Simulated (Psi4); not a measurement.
# HF/STO-3G run of AlF3 (SMILES F[Al](F)F)

What is the energy change on altering one bond length of AlF3 at HF/STO-3G? 

Program for the calculation: Psi4 1.11.

## 1. The system as given

The species is AlF3 (4 atoms), meant as a singlet with charge 0. As SMILES, `F[Al](F)F`. The coordinates come from a PBE0-D4/def2-TZVP relaxation.

Bond lengths: F1–Al2 1.629 Å, Al2–F3 1.629 Å, Al2–F4 1.629 Å. Angles: F1–Al2–F3 120.0°, F1–Al2–F4 120.0°, F3–Al2–F4 120.0°.

## 2. A single-point energy at HF/STO-3G

Input file job.in:

```
memory 2200 MB

molecule m {
  F      0.859410    -0.722590     1.180170
  Al     0.000000    -0.000010     0.000000
  F     -1.440740    -0.612530    -0.450110
  F      0.581330     1.335130    -0.730040
  units angstrom
  symmetry c1
}

set basis STO-3G
set puream true
set e_convergence 1e-09
set d_convergence 1e-08
set scf_type pk

e_tot, wfn = energy('scf', return_wfn=True)
oeprop(wfn, 'LOWDIN_CHARGES', 'MULLIKEN_CHARGES', 'DIPOLE')
```

Launch:

```sh
$ psi4 -i job.in -o job.out -n 1
```

job.out:

```text
[...]
  Running in c1 symmetry.
[...]
  Nuclear repulsion =  159.600526153884999
[...]
  Multiplicity = 1
[...]
  Nalpha       = 20
  Nbeta        = 20
[...]
    Number of basis functions: 24
[...]
   @RHF iter   1:  -533.09045701296941   -1.96102e+00   1.64673e-02 DIIS/ADIIS
[...]
   @RHF iter   9:  -533.24785345266071   -6.82121e-13   2.00867e-09 DIIS
[...]
    Orbital Energies [Eh]
    ---------------------
    Doubly Occupied:
       1A    -57.836018     2A    -25.775012     3A    -25.775011
       4A    -25.774970     5A     -4.774745     6A     -3.004800
       7A     -3.004800     8A     -3.004085     9A     -1.402187
      10A     -1.384047    11A     -1.384046    12A     -0.515159
      13A     -0.453842    14A     -0.453842    15A     -0.445811
      16A     -0.397562    17A     -0.392208    18A     -0.392207
      19A     -0.378200    20A     -0.378200
[...]
  @RHF Final Energy:  -533.24785345266071
   => Energetics <=
    Nuclear Repulsion Energy =            159.6005261538849993
    One-Electron Energy =               -1071.8432597782989433
    Two-Electron Energy =                 378.9948801717533229
    Total Energy =                       -533.2478534526605927
[...]
 Multipole Moments:
 ------------------------------------------------------------------------------------
     Multipole            Electronic (a.u.)      Nuclear  (a.u.)        Total (a.u.)
 ------------------------------------------------------------------------------------
 L = 1.  Multiply by 2.5417464519 to convert [e a0] to [Debye]
 Dipole X            :         -0.0000029           -0.0000000           -0.0000029
 Dipole Y            :         -0.0000361           -0.0000037           -0.0000398
 Dipole Z            :         -0.0000155           -0.0000019           -0.0000173
 Magnitude           :                                                    0.0000435
[...]
  Mulliken Charges: (a.u.)
   Center  Symbol    Alpha    Beta     Spin     Total
       1     F     4.69175  4.69175  0.00000 -0.38350
       2    AL     5.92475  5.92475  0.00000  1.15050
       3     F     4.69175  4.69175  0.00000 -0.38350
       4     F     4.69175  4.69175  0.00000 -0.38350
   Total alpha = 20.00000, Total beta = 20.00000, Total charge =  0.00000
  Lowdin Charges: (a.u.)
   Center  Symbol    Alpha    Beta     Spin     Total
       1     F     4.65742  4.65742  0.00000 -0.31485
       2    AL     6.02773  6.02773  0.00000  0.94455
[...]
```

Run time: 4.8 s. Hardware: 1 thread of Intel Xeon at 2.50GHz (Skylake/Cascade Lake), shared host; peak memory 0.18 GiB.

## 3. The distorted shape, same level

Input file input.in:

```
memory 2.2 GB

molecule molecule1 {
  0 1
  F
  Al 1 r2
  F 2 r3 1 a3
  F 2 r4 1 a4 3 d4

  r2 = 1.628959
  r3 = 2.4434
  a3 = 120.00107
  r4 = 1.628957
  a4 = 119.99909
  d4 = 179.99853
  symmetry c1
  no_reorient
  no_com
}

set {
  basis         STO-3G
  puream        true
  e_convergence 1e-09
  d_convergence 1e-08
  scf_type      pk
}

result, w = energy("hf", return_wfn=True)
oeprop(w, "MAYER_INDICES", "QUADRUPOLE", "LOWDIN_CHARGES", title="HF")
```

Launch:

```sh
$ psi4 input.in input.out -n 1
```

input.out:

```text
[...]
  Running in c1 symmetry.
[...]
  Nuclear repulsion =  140.694603120571230
[...]
  Multiplicity = 1
[...]
  Nalpha       = 20
  Nbeta        = 20
[...]
    Number of basis functions: 24
[...]
   @RHF iter   1:  -532.75180238469011   -1.91467e+00   1.75044e-02 DIIS/ADIIS
[...]
   @RHF iter  10:  -533.04454131792932   -9.09495e-13   9.03800e-09 DIIS
[...]
    Orbital Energies [Eh]
    ---------------------
    Doubly Occupied:
       1A    -57.853517     2A    -25.808310     3A    -25.808289
       4A    -25.688716     5A     -4.791455     6A     -3.020201
       7A     -3.018769     8A     -3.018659     9A     -1.418641
      10A     -1.406537    11A     -1.269848    12A     -0.518664
      13A     -0.451201    14A     -0.449925    15A     -0.449363
      16A     -0.414033    17A     -0.411440    18A     -0.325848
      19A     -0.325604    20A     -0.227426
[...]
  @RHF Final Energy:  -533.04454131792932
   => Energetics <=
    Nuclear Repulsion Energy =            140.6946031205712302
    One-Electron Energy =               -1034.1253933413720461
    Two-Electron Energy =                 360.3862489028716141
    Total Energy =                       -533.0445413179293155
[...]
 Multipole Moments:
 ------------------------------------------------------------------------------------
     Multipole            Electronic (a.u.)      Nuclear  (a.u.)        Total (a.u.)
 ------------------------------------------------------------------------------------
 L = 1.  Multiply by 2.5417464519 to convert [e a0] to [Debye]
 Dipole X            :         -0.0000254           -0.0000034           -0.0000288
 Dipole Y            :          0.4340232            0.0657923            0.4998155
 Dipole Z            :         -0.2506074           -0.0379885           -0.2885959
 Magnitude           :                                                    0.5771509
 L = 2.  Multiply by 1.3450342976 to convert [e a0^2] to [Debye ang]
 Quadrupole XX       :        -12.9541606            0.0000000          -12.9541606
 Quadrupole XY       :         -0.0019266            0.0018257           -0.0001010
[...]
```

Wall time 5.1 s (1 thread of Intel Xeon at 2.50GHz (Skylake/Cascade Lake), shared host); peak memory 0.18 GiB.

## 4. Summary of results

Level: HF/STO-3G.

```
                                                          quantity          value
                                         first shape: total energy  -533.24785 Eh
                                        first shape: dipole moment         0.00 D
                                          first shape: HOMO energy      -10.29 eV
                                          first shape: LUMO energy       10.05 eV
                                        first shape: HOMO–LUMO gap       20.34 eV
                                     distorted shape: total energy  -533.04454 Eh
                                    distorted shape: dipole moment         1.47 D
                                      distorted shape: HOMO energy       -6.19 eV
                                      distorted shape: LUMO energy        5.76 eV
                                    distorted shape: HOMO–LUMO gap       11.95 eV
energy change with the Al2–F3 bond stretched from 1.629 to 2.443 Å       5.532 eV
```

What this shows: With the Al2–F3 bond stretched from 1.629 to 2.443 Å the energy rises by 5.53 eV (128 kcal/mol). The first shape isn't relaxed at this level, so the change isn't measured from a minimum. The minimal basis adds a large error of its own.
